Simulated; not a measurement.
# Si3TeW: from a guess to a relaxed structure, part 2 of 3

Aim: relax a trial structure of Si3TeW and see where it ends.

DFT PBE, scalar-relativistic, plane waves, PAW. The steps go on from the part before.

## 3. A loose first relaxation

Contents of input.yaml:

```yaml
crystal:
  lattice:
    - [4.45021609, 0.0, 0.0]
    - [0.0, 4.45021609, 0.0]
    - [0.0, 0.0, 4.45021609]
  atoms:
    - { symbol: Si, position: [0.0, 0.5, 0.5] }
    - { symbol: Si, position: [0.5, 0.0, 0.5] }
    - { symbol: Si, position: [0.5, 0.5, 0.0] }
    - { symbol: Te, position: [0.0, 0.0, 0.0] }
    - { symbol: W, position: [0.5, 0.5, 0.5] }
basis:
  ecutwfc: 420
kpoints:
  mp_grid: { grid: [4, 4, 4] }
hamiltonian:
  xc: pbe
scf:
  occupations: { method: gaussian, width: 0.1 }
  lower_state_search: "off"
output:
  forces: true
  stress: true
  eigenvalues: true
relax:
  adjacent_minimum: "off"
  f_tol: 0.04
  max_steps: 70
  cell: { stress_tol: 0.4 }
```

Started as:

```sh
$ dft run input.yaml --threads 1 --pin off --max-ram 2048MiB --backend cpu --events-out ev --progress --plain --runs-dir out
```

The program printed:

```text
Warning: RAYON_NUM_THREADS=1 ignored (pool sized by the plan → 1); use --threads N
Engine: dft, aarch64-unknown-linux-gnu
Pseudopotentials: kind: paw
Pseudopotential: Si, paw, valence charge 4, recommended cutoff 420 eV (normal), Si.paw
Pseudopotential: Te, paw, valence charge 16, recommended cutoff 420 eV (normal), Te.paw
Pseudopotential: W, paw, valence charge 14, recommended cutoff 420 eV (normal), W.paw
Functional definition: PBE
  parameter kappa = 0.804
  parameter beta = 0.06672455060314922
  exchange = pbe_x(kappa = kappa, mu = beta*pi^2/3)
  correlation = pbe_c(beta = beta)
Crystal: 5 atoms, lattice volume = 88.134 Å³
Basis set: ecut = 420 eV, 1743 PW (Γ), exchange–correlation on 60×60×60 points (8 copies of the dense FFT grid, shifted against one another)
Bands: 26, of which v1, the nominal top of the filled ones, is band 21 counted from 1 (20 counted from 0)
Symmetry: 48 space group operations
Space group: Pm-3m (ITA 221), of the structure as read, at distance tolerance 4.5e-5 Å
k-points: 10 of 64
Non-local potential: Si, projectors of the file, l = 0: 2, l = 1: 2, l = 2: 2
Non-local potential: Te, projectors of the file, l = 0: 2, l = 1: 2, l = 2: 2, l = 3: 2
Non-local potential: W, projectors of the file, l = 0: 3, l = 1: 2, l = 2: 2, l = 3: 1
PAW form: soft (Blöchl's): semilocal exchange-correlation on the pseudo side does not see the compensation charge
PAW one-centre angular grid: Si, 110 points (default); XC on 64 Gauss nodes
PAW one-centre angular grid: Te, 590 points (default); XC on 64 Gauss nodes
PAW one-centre angular grid: W, 590 points (default); XC on 64 Gauss nodes
Initial density: superposition of atomic densities (neutral atoms: chi_scale 0, normalization atom), corrected by the library's trained network
Initial wavefunctions: pseudopotential atomic-orbital guess
Functional: x = pbe(κ = 0.804, μ = 0.2195149727645171), c = pbe(β = 0.06672455060314922)
SCF iter   1: F=—  HF=-19266.451313 eV  |F-HF|=—  |Δ(HF+E_count)|=         —  Δρ=7.41e-3  dr2=1.04e-1  ethr=1.77e-3  ⟨swp⟩=6.1  Hψ=1252  notcnv=0
preconditioner: auto → Kerker (q_TF=auto, 2.411 Å⁻¹)  [metal: Δε(μ)=0.058 eV  Ē_g=7.104 eV  σ=0.100 eV  W_gap=0.30  n_scr=18 (ndim 8)  ℏωp=19.4 eV  f_vac=0.000  D(μ)=5.41/eV (n_scr^D=56)]
SCF iter   2: F=—  HF=-19266.430991 eV  |F-HF|=—  |Δ(HF+E_count)|=   2.03e-2  Δρ=3.40e-3  dr2=2.81e-2  ethr=2.47e-4  ⟨swp⟩=1.0  Hψ=340  notcnv=0  defer=1
SCF iter   3: F=—  HF=-19266.424419 eV  |F-HF|=—  |Δ(HF+E_count)|=   6.57e-3  Δρ=8.28e-4  dr2=9.03e-4  ethr=6.68e-5  ⟨swp⟩=2.1  Hψ=310  notcnv=0  defer=1
SCF iter   4: F=—  HF=-19266.424268 eV  |F-HF|=—  |Δ(HF+E_count)|=   1.52e-4  Δρ=3.22e-4  dr2=8.05e-5  ethr=2.15e-6  ⟨swp⟩=2.0  Hψ=350  notcnv=0  defer=1
SCF iter   5: F=—  HF=-19266.424514 eV  |F-HF|=—  |Δ(HF+E_count)|=   2.46e-4  Δρ=7.89e-5  dr2=7.18e-6  ethr=1.92e-7  ⟨swp⟩=2.3  Hψ=339  notcnv=0  defer=1
SCF iter   6: F=—  HF=-19266.424514 eV  |F-HF|=—  |Δ(HF+E_count)|=   4.52e-7  Δρ=2.33e-5  dr2=5.44e-7  ethr=1.71e-8  ⟨swp⟩=2.2  Hψ=404  notcnv=0  defer=1
SCF iter   7: F=-19266.424514 eV  HF=-19266.424514 eV  |F-HF|=8.22e-9  |Δ(HF+E_count)|=   1.42e-7  Δρ=4.40e-6  dr2=1.85e-8  ethr=2.38e-10  ⟨swp⟩=7.4  Hψ=1103  notcnv=0
SCF 1 converged in 7 iterations: F = -19266.424514 eV  dr2 = 1.85e-8
relax step   1: F+E_penalty+E_count = -19266.42451416 eV  Δ(F+E_penalty+E_count) = +0.000e0 eV  max|allowed force component| = 5.256e-29 eV/Å  Δτ_max = 0.0000 Å  P = +35.337 GPa  Ω = 88.134 Å³  (7 SCF iters, dr2 threshold 1.00e-7 eV, accepted)
Crystal: 5 atoms, lattice volume = 101.662 Å³
Basis set: ecut = 420 eV, 1935 PW (Γ), exchange–correlation on 60×60×60 points (8 copies of the dense FFT grid, shifted against one another)
Initial density: handed on by an earlier stage of this run
Initial wavefunctions: those handed on with the density
SCF iter   1: F=—  HF=-19268.618704 eV  |F-HF|=—  |Δ(HF+E_count)|=         —  Δρ=1.94e-2  dr2=1.52e0  ethr=3.10e-3  ⟨swp⟩=8.0  Hψ=1313  notcnv=0
preconditioner: auto → Kerker (q_TF=auto, 2.355 Å⁻¹)  [metal: Δε(μ)=0.030 eV  Ē_g=6.497 eV  σ=0.100 eV  W_gap=0.17  n_scr=26 (ndim 8)  ℏωp=18.0 eV  f_vac=0.000  D(μ)=5.46/eV (n_scr^D=56)]
SCF iter   2: F=—  HF=-19268.373185 eV  |F-HF|=—  |Δ(HF+E_count)|=   2.46e-1  Δρ=6.32e-3  dr2=1.71e-1  ethr=3.10e-3  ⟨swp⟩=2.1  Hψ=384  notcnv=0  defer=2
SCF iter   3: F=—  HF=-19268.339229 eV  |F-HF|=—  |Δ(HF+E_count)|=   3.40e-2  Δρ=2.58e-3  dr2=1.73e-2  ethr=4.08e-4  ⟨swp⟩=1.9  Hψ=292  notcnv=0  defer=2
SCF iter   4: F=—  HF=-19268.336128 eV  |F-HF|=—  |Δ(HF+E_count)|=   3.10e-3  Δρ=7.61e-4  dr2=7.46e-4  ethr=4.12e-5  ⟨swp⟩=2.1  Hψ=361  notcnv=0  defer=2
SCF iter   5: F=—  HF=-19268.336257 eV  |F-HF|=—  |Δ(HF+E_count)|=   1.29e-4  Δρ=1.48e-4  dr2=3.14e-5  ethr=1.78e-6  ⟨swp⟩=2.6  Hψ=388  notcnv=0  defer=1
SCF iter   6: F=—  HF=-19268.336479 eV  |F-HF|=—  |Δ(HF+E_count)|=   2.22e-4  Δρ=4.52e-5  dr2=2.17e-6  ethr=7.47e-8  ⟨swp⟩=2.0  Hψ=369  notcnv=0  defer=1
SCF iter   7: F=-19268.336480 eV  HF=-19268.336480 eV  |F-HF|=6.41e-8  |Δ(HF+E_count)|=   1.34e-6  Δρ=1.26e-5  dr2=1.92e-7  ethr=1.19e-9  ⟨swp⟩=7.5  Hψ=1218  notcnv=0
SCF 2 converged in 7 iterations: F = -19268.336480 eV  dr2 = 1.92e-7
relax step   2: F+E_penalty+E_count = -19268.33648040 eV  Δ(F+E_penalty+E_count) = -1.912e0 eV  max|allowed force component| = 1.173e-29 eV/Å  Δτ_max = 0.0000 Å  P = +11.991 GPa  Ω = 101.662 Å³  energy of the carried Pulay correction = -3.204e-3 eV  (7 SCF iters, dr2 threshold 5.00e-7 eV, accepted)
Crystal: 5 atoms, lattice volume = 110.340 Å³
Basis set: ecut = 420 eV, 2109 PW (Γ), exchange–correlation on 60×60×60 points (8 copies of the dense FFT grid, shifted against one another)
iter 1 solved again at ethr=1.13e-3 eV; its pass at ethr=3.10e-3 eV (dr2=4.73e-1 eV) is discarded
SCF iter   1: F=—  HF=-19268.794338 eV  |F-HF|=—  |Δ(HF+E_count)|=         —  Δρ=1.03e-2  dr2=4.74e-1  ethr=1.13e-3  ⟨swp⟩=1.0  Hψ=1419  notcnv=0
preconditioner: auto → Kerker (q_TF=auto, 2.323 Å⁻¹)  [metal: Δε(μ)=0.077 eV  Ē_g=6.185 eV  σ=0.100 eV  W_gap=0.37  n_scr=26 (ndim 8)  ℏωp=17.3 eV  f_vac=0.000  D(μ)=6.13/eV (n_scr^D=56)]
SCF iter   2: F=—  HF=-19268.722006 eV  |F-HF|=—  |Δ(HF+E_count)|=   7.23e-2  Δρ=3.31e-3  dr2=4.38e-2  ethr=1.13e-3  ⟨swp⟩=2.1  Hψ=373  notcnv=0
SCF iter   3: F=—  HF=-19268.713624 eV  |F-HF|=—  |Δ(HF+E_count)|=   8.38e-3  Δρ=1.72e-3  dr2=8.91e-3  ethr=1.04e-4  ⟨swp⟩=1.1  Hψ=312  notcnv=0
SCF iter   4: F=—  HF=-19268.711879 eV  |F-HF|=—  |Δ(HF+E_count)|=   1.75e-3  Δρ=4.70e-4  dr2=3.43e-4  ethr=2.12e-5  ⟨swp⟩=2.1  Hψ=345  notcnv=0
SCF iter   5: F=—  HF=-19268.712029 eV  |F-HF|=—  |Δ(HF+E_count)|=   1.50e-4  Δρ=1.00e-4  dr2=1.57e-5  ethr=8.18e-7  ⟨swp⟩=2.3  Hψ=376  notcnv=0
SCF iter   6: F=—  HF=-19268.712039 eV  |F-HF|=—  |Δ(HF+E_count)|=   1.00e-5  Δρ=4.11e-5  dr2=2.21e-6  ethr=3.73e-8  ⟨swp⟩=2.0  Hψ=417  notcnv=0
SCF iter   7: F=-19268.712040 eV  HF=-19268.712040 eV  |F-HF|=1.21e-7  |Δ(HF+E_count)|=   5.28e-7  Δρ=1.22e-5  dr2=1.59e-7  ethr=1.19e-9  ⟨swp⟩=7.2  Hψ=1201  notcnv=0
SCF 3 converged in 7 iterations: F = -19268.712040 eV  dr2 = 1.59e-7
relax step   3: F+E_penalty+E_count = -19268.71203978 eV  Δ(F+E_penalty+E_count) = -3.756e-1 eV  max|allowed force component| = 4.654e-30 eV/Å  Δτ_max = 0.0000 Å  P = +2.555 GPa  Ω = 110.340 Å³  energy of the carried Pulay correction = -5.031e-3 eV  (7 SCF iters, dr2 threshold 5.00e-7 eV, accepted)
Crystal: 5 atoms, lattice volume = 112.949 Å³
Basis set: ecut = 420 eV, 2205 PW (Γ), exchange–correlation on 60×60×60 points (8 copies of the dense FFT grid, shifted against one another)
iter 1 solved again at ethr=8.13e-5 eV; its pass at ethr=3.10e-3 eV (dr2=3.42e-2 eV) is discarded
SCF iter   1: F=—  HF=-19268.740911 eV  |F-HF|=—  |Δ(HF+E_count)|=         —  Δρ=2.70e-3  dr2=3.43e-2  ethr=8.13e-5  ⟨swp⟩=1.0  Hψ=1347  notcnv=0
preconditioner: auto → Kerker (q_TF=auto, 2.314 Å⁻¹)  [metal: Δε(μ)=0.083 eV  Ē_g=6.101 eV  σ=0.100 eV  W_gap=0.41  n_scr=26 (ndim 8)  ℏωp=17.1 eV  f_vac=0.000  D(μ)=7.05/eV (n_scr^D=80)]
SCF iter   2: F=—  HF=-19268.735892 eV  |F-HF|=—  |Δ(HF+E_count)|=   5.02e-3  Δρ=9.11e-4  dr2=3.03e-3  ethr=8.13e-5  ⟨swp⟩=2.0  Hψ=320  notcnv=0
SCF iter   3: F=—  HF=-19268.735281 eV  |F-HF|=—  |Δ(HF+E_count)|=   6.11e-4  Δρ=4.80e-4  dr2=7.90e-4  ethr=7.20e-6  ⟨swp⟩=1.3  Hψ=263  notcnv=0
SCF iter   4: F=—  HF=-19268.735114 eV  |F-HF|=—  |Δ(HF+E_count)|=   1.67e-4  Δρ=1.38e-4  dr2=2.85e-5  ethr=1.88e-6  ⟨swp⟩=2.1  Hψ=342  notcnv=0
SCF iter   5: F=—  HF=-19268.735135 eV  |F-HF|=—  |Δ(HF+E_count)|=   2.05e-5  Δρ=3.07e-5  dr2=2.10e-6  ethr=6.78e-8  ⟨swp⟩=2.5  Hψ=360  notcnv=0
SCF iter   6: F=-19268.735136 eV  HF=-19268.735135 eV  |F-HF|=4.07e-8  |Δ(HF+E_count)|=   8.36e-7  Δρ=8.90e-6  dr2=1.07e-7  ethr=1.19e-9  ⟨swp⟩=6.5  Hψ=1123  notcnv=0
SCF 4 converged in 6 iterations: F = -19268.735136 eV  dr2 = 1.07e-7
relax step   4: F+E_penalty+E_count = -19268.73513552 eV  Δ(F+E_penalty+E_count) = -2.310e-2 eV  max|allowed force component| = 2.527e-29 eV/Å  Δτ_max = 0.0000 Å  P = +0.393 GPa  Ω = 112.949 Å³  energy of the carried Pulay correction = -5.550e-3 eV  (6 SCF iters, dr2 threshold 5.00e-7 eV, accepted)
Basis set: ecut = 420 eV, 2205 PW (Γ), exchange–correlation on 72×72×72 points (8 copies of the dense FFT grid, shifted against one another)
Initial wavefunctions: pseudopotential atomic-orbital guess (no wavefunctions were taken with the density)
iter 1 solved again at ethr=1.93e-7 eV; its pass at ethr=3.10e-3 eV (dr2=8.12e-5 eV) is discarded
SCF iter   1: F=—  HF=-19268.745999 eV  |F-HF|=—  |Δ(HF+E_count)|=         —  Δρ=3.74e-4  dr2=9.18e-6  ethr=1.93e-7  ⟨swp⟩=3.1  Hψ=1916  notcnv=0
preconditioner: auto → Kerker (q_TF=auto, 2.314 Å⁻¹)  [metal: Δε(μ)=0.089 eV  Ē_g=6.102 eV  σ=0.100 eV  W_gap=0.45  n_scr=26 (ndim 8)  ℏωp=17.1 eV  f_vac=0.000  D(μ)=7.34/eV (n_scr^D=80)]
SCF iter   2: F=—  HF=-19268.746515 eV  |F-HF|=—  |Δ(HF+E_count)|=   5.16e-4  Δρ=1.94e-4  dr2=2.56e-6  ethr=2.19e-8  ⟨swp⟩=2.5  Hψ=413  notcnv=0
SCF iter   3: F=—  HF=-19268.746706 eV  |F-HF|=—  |Δ(HF+E_count)|=   1.91e-4  Δρ=9.44e-6  dr2=6.10e-8  ethr=6.09e-9  ⟨swp⟩=2.0  Hψ=378  notcnv=0
SCF iter   4: F=—  HF=-19268.746706 eV  |F-HF|=—  |Δ(HF+E_count)|=   9.13e-8  Δρ=3.24e-6  dr2=9.50e-9  ethr=1.45e-10  ⟨swp⟩=2.0  Hψ=373  notcnv=0
SCF iter   5: F=-19268.746706 eV  HF=-19268.746706 eV  |F-HF|=1.24e-9  |Δ(HF+E_count)|=   3.37e-8  Δρ=9.67e-7  dr2=9.14e-10  ethr=7.62e-12  ⟨swp⟩=6.5  Hψ=1119  notcnv=0
SCF 5 converged in 5 iterations: F = -19268.746706 eV  dr2 = 9.14e-10
relax step   5: F+E_penalty+E_count = -19268.74670635 eV  Δ(F+E_penalty+E_count) = -1.157e-2 eV  max|allowed force component| = 1.848e-29 eV/Å  Δτ_max = 0.0000 Å  P = +0.508 GPa  Ω = 112.949 Å³  stress off target by 5.08e-1 GPa  SCF on the basis re-selected at this cell (its energy is not comparable with the rows above)  (5 SCF iters)
basis re-selected at this cell: Δ(F+E_penalty+E_count) = -1.157e-2 eV, ΔP = +0.114 GPa vs the last step (what re-selecting the basis moved, of the pressure what is left beyond the Pulay correction that the steps carried, after the strain that the cell walked since its last selection, with what the two solves' SCF thresholds leave and, on support functions, any second-order correction that the steps lacked; it is no measure of the basis error at this ecutwfc). The dense FFT grid was sized anew with the basis: this SCF ran on 36×36×36 points, the steps before it on 30×30×30, so part of this shift can come from that change (see relax.cell in the input reference). This SCF's stress stands 5.08e-1 GPa from its target on what of the cell is left free (relax.cell.stress_tol is 4.00e-1 GPa) and its largest allowed force component is 1.85e-29 eV/Å (relax.f_tol is 4.00e-2 eV/Å): not within both, so this SCF does not close the relaxation
Crystal: 5 atoms, lattice volume = 113.610 Å³
iter 1 solved again at ethr=4.92e-6 eV; its pass at ethr=3.10e-3 eV (dr2=2.07e-3 eV) is discarded
SCF iter   1: F=—  HF=-19268.748026 eV  |F-HF|=—  |Δ(HF+E_count)|=         —  Δρ=6.52e-4  dr2=2.03e-3  ethr=4.92e-6  ⟨swp⟩=2.1  Hψ=1174  notcnv=0
preconditioner: auto → Kerker (q_TF=auto, 2.311 Å⁻¹)  [metal: Δε(μ)=0.084 eV  Ē_g=6.080 eV  σ=0.100 eV  W_gap=0.42  n_scr=26 (ndim 8)  ℏωp=17.1 eV  f_vac=0.000  D(μ)=7.45/eV (n_scr^D=80)]
SCF iter   2: F=—  HF=-19268.747746 eV  |F-HF|=—  |Δ(HF+E_count)|=   2.80e-4  Δρ=2.31e-4  dr2=1.90e-4  ethr=4.82e-6  ⟨swp⟩=2.0  Hψ=301  notcnv=0
SCF iter   3: F=—  HF=-19268.747668 eV  |F-HF|=—  |Δ(HF+E_count)|=   7.83e-5  Δρ=1.19e-4  dr2=5.09e-5  ethr=4.52e-7  ⟨swp⟩=1.5  Hψ=266  notcnv=0
SCF iter   4: F=—  HF=-19268.747657 eV  |F-HF|=—  |Δ(HF+E_count)|=   1.10e-5  Δρ=3.58e-5  dr2=1.79e-6  ethr=1.21e-7  ⟨swp⟩=2.2  Hψ=348  notcnv=0
SCF iter   5: F=-19268.747657 eV  HF=-19268.747657 eV  |F-HF|=1.16e-8  |Δ(HF+E_count)|=   2.81e-7  Δρ=1.04e-5  dr2=2.20e-7  ethr=1.19e-9  ⟨swp⟩=6.8  Hψ=1113  notcnv=0
SCF 6 converged in 5 iterations: F = -19268.747657 eV  dr2 = 2.20e-7
relax step   6: F+E_penalty+E_count = -19268.74765686 eV  Δ(F+E_penalty+E_count) = -9.505e-4 eV  max|allowed force component| = 4.404e-30 eV/Å  Δτ_max = 0.0000 Å  P = +0.014 GPa  Ω = 113.610 Å³  energy of the carried Pulay correction = -1.191e-4 eV  (5 SCF iters, dr2 threshold 5.00e-7 eV, accepted)
iter 1 solved again at ethr=1.67e-7 eV; its pass at ethr=3.10e-3 eV (dr2=6.99e-5 eV) is discarded
SCF iter   1: F=—  HF=-19268.747660 eV  |F-HF|=—  |Δ(HF+E_count)|=         —  Δρ=1.35e-4  dr2=6.15e-7  ethr=1.67e-7  ⟨swp⟩=3.3  Hψ=1938  notcnv=0
preconditioner: auto → Kerker (q_TF=auto, 2.311 Å⁻¹)  [metal: Δε(μ)=0.085 eV  Ē_g=6.080 eV  σ=0.100 eV  W_gap=0.43  n_scr=26 (ndim 8)  ℏωp=17.1 eV  f_vac=0.000  D(μ)=7.52/eV (n_scr^D=80)]
SCF iter   2: F=—  HF=-19268.747765 eV  |F-HF|=—  |Δ(HF+E_count)|=   1.05e-4  Δρ=6.83e-5  dr2=2.10e-7  ethr=1.46e-9  ⟨swp⟩=2.1  Hψ=375  notcnv=0
SCF iter   3: F=—  HF=-19268.747814 eV  |F-HF|=—  |Δ(HF+E_count)|=   4.94e-5  Δρ=2.98e-6  dr2=1.84e-8  ethr=5.00e-10  ⟨swp⟩=1.9  Hψ=321  notcnv=0
SCF iter   4: F=-19268.747814 eV  HF=-19268.747814 eV  |F-HF|=1.83e-8  |Δ(HF+E_count)|=   8.43e-9  Δρ=1.73e-6  dr2=2.50e-9  ethr=7.62e-12  ⟨swp⟩=7.0  Hψ=1166  notcnv=0
SCF 7 converged in 4 iterations: F = -19268.747814 eV  dr2 = 2.50e-9
relax step   7: F+E_penalty+E_count = -19268.74781408 eV  Δ(F+E_penalty+E_count) = -1.572e-4 eV  max|allowed force component| = 8.444e-30 eV/Å  Δτ_max = 0.0000 Å  P = +0.014 GPa  Ω = 113.610 Å³  stress off target by 1.37e-2 GPa  SCF on the basis re-selected at this cell (its energy is not comparable with the rows above)  (4 SCF iters)
basis re-selected at this cell: Δ(F+E_penalty+E_count) = -1.572e-4 eV, ΔP = -0.000 GPa vs the last step (what re-selecting the basis moved, of the pressure what is left beyond the Pulay correction that the steps carried, after the strain that the cell walked since its last selection, with what the two solves' SCF thresholds leave and, on support functions, any second-order correction that the steps lacked; it is no measure of the basis error at this ecutwfc). This SCF's stress stands 1.37e-2 GPa from its target on what of the cell is left free (relax.cell.stress_tol is 4.00e-1 GPa) and its largest allowed force component is 8.44e-30 eV/Å (relax.f_tol is 4.00e-2 eV/Å): within both
SCF converged after 4 iterations
Free energy (F): -19268.747814 eV
Harris-Foulkes:  -19268.747814 eV  (|F-HF|=1.83e-8)
Internal energy: -19268.710235 eV  (E = F + TS)
E sigma→0 (E₀):  -19268.729024 eV
Entropy (-TS):   -0.037580 eV (-7.516 meV/atom)
Fermi energy:    8.653421 eV
--- Per-component energies (eV) ---
  E_band       = -471.465573
  E_kinetic    = 744.258720
  E_local      = -2725.514214  (includes V_loc(G=0)·N_el)
  E_nonlocal   = -231.041275
  E_hartree    = 1365.012562
  E_xc         = -553.679554
  E_vxc        = -478.624900  (∫ρ·V_xc dr)
  E_paw        = -14761.189491  (= ΣΔE_a)
  E_vpaw       = -510.568494  (= ΣTr[D̂ρ^β])
  E_aug_tail   = -0.000182  (compensation charges beyond the density's cutoff)
  E_ewald      = -3106.556802
  E_smearing   = -0.037580  (= −TS)
  E_closure    = -0.000000  (closes the sum)
  Σ components = -19268.747814   (vs F -19268.747814, Δ=0.00e0)
--- Forces (eV/Å), atoms counted from 1 ---
  atom   1  Si     0.00000000     0.00000000     0.00000000
  atom   2  Si     0.00000000     0.00000000     0.00000000
  atom   3  Si    -0.00000000     0.00000000     0.00000000
  atom   4  Te     0.00000000    -0.00000000    -0.00000000
  atom   5  W     -0.00000000     0.00000000     0.00000000
  max |Σ_I F_I| component: 1.04e-29 eV/Å
--- Stress (GPa, compression-positive) ---
        0.013673      -0.000000      -0.000000
       -0.000000       0.013673       0.000000
       -0.000000       0.000000       0.013673
  P = ⅓ Tr σ = 0.0137 GPa (0.137 kbar)
--- Band table (eV; the first three rows and the last of 10) ---
  k-point 0: bands = ["-64.2575", "-28.6297", "-28.6297", "-28.6297", "-28.0582", "-28.0582", "-28.0557", "-28.0557", "-28.0557", "-2.9321", "0.5948", "2.0261", "2.0261", "5.2357", "5.2357", "5.2357", "8.0259", "8.0259", "8.0259", "9.3243", "9.3243", "9.3243", "10.1848", "10.1848", "10.1848", "11.0127"]
  k-point 1: bands = ["-64.2574", "-28.6321", "-28.6296", "-28.6296", "-28.0582", "-28.0581", "-28.0557", "-28.0557", "-28.0557", "-2.6651", "0.1756", "2.0572", "2.0898", "5.3927", "5.3927", "5.7882", "7.5327", "7.5327", "7.7724", "8.0707", "9.0454", "9.0454", "9.1718", "10.7541", "10.8907", "10.8907"]
  k-point 2: bands = ["-64.2573", "-28.6345", "-28.6296", "-28.6296", "-28.0582", "-28.0579", "-28.0557", "-28.0557", "-28.0557", "-2.2756", "-0.4696", "2.1570", "2.4859", "5.4799", "5.5884", "5.5884", "7.1581", "7.1581", "7.5195", "8.1172", "8.5899", "8.7471", "8.7471", "9.9775", "11.3061", "11.3061"]
  k-point 9: bands = ["-64.2570", "-28.6345", "-28.6345", "-28.6345", "-28.0578", "-28.0578", "-28.0558", "-28.0558", "-28.0558", "-1.7791", "2.1621", "2.1621", "2.1621", "3.4937", "3.8657", "3.8657", "3.8657", "6.0270", "6.0270", "9.1194", "9.1194", "9.1194", "12.7142", "12.7142", "12.7142", "13.8761"]
--- Relaxed structure (5 steps of the walk, 5 accepted, 2 SCFs on fresh bases) ---
  F+E_penalty+E_count = -19268.74781408 eV   max|allowed force component| = 8.444e-30 eV/Å   (the final SCF, on the basis selected at the relaxed cell)
  cell:  # Å, volume = 113.6100 Å³
    - [4.8432718157805565, -7.462978534500538e-34, -1.0592614694129797e-33]
    - [-2.8006231274631057e-33, 4.8432718157805565, -3.209883240645393e-35]
    - [-1.5728427879162425e-33, -3.209883240645393e-35, 4.8432718157805565]
  atoms:
    - { symbol: Si, position: [-6.671905223383482e-36, 0.5, 0.5] }
    - { symbol: Si, position: [0.5, 1.893378509333418e-36, 0.5] }
    - { symbol: Si, position: [0.5, 0.5, -4.0572396628078136e-37] }
    - { symbol: Te, position: [2.57860120795106e-35, -2.389263357020682e-36, 1.1720914581535942e-36] }
    - { symbol: W, position: [0.5, 0.5, 0.5] }
```

Run time: 12 s. Hardware: 1 thread of Arm Neoverse V2, shared host; peak memory 0.38 GiB.

The steps of the relaxation:

```csv
step,E - E(step 1) (eV/cell),largest force component (eV/Å),pressure (GPa),volume (Å³)
1,0.0000,0.0000,35.34,88.13
2,-1.9120,0.0000,11.99,101.66
3,-2.2875,0.0000,2.55,110.34
4,-2.3106,0.0000,0.39,112.95
5,-2.3222,0.0000,0.51,112.95
6,-2.3231,0.0000,0.01,113.61
7,-2.3233,0.0000,0.01,113.61
```

Step 1 is the start. Steps 5, 7 each repeat the geometry before them on a plane-wave basis chosen anew, so the energy can jump there without any move.

|  | before | after | change |
| --- | --- | --- | --- |
| a (Å) | 4.450 | 4.843 | +8.8 % |
| b (Å) | 4.450 | 4.843 | +8.8 % |
| c (Å) | 4.450 | 4.843 | +8.8 % |
| volume (Å³/atom) | 17.63 | 22.72 | +28.9 % |
| shortest distance (Å) | 2.225 | 2.422 | +8.8 % |
| space group (0.01 Å) | Pm-3m | Pm-3m | same |

The run keeps the 48 symmetry operations of the start, so it could not have lowered the symmetry.

[end of part 2 of 3]
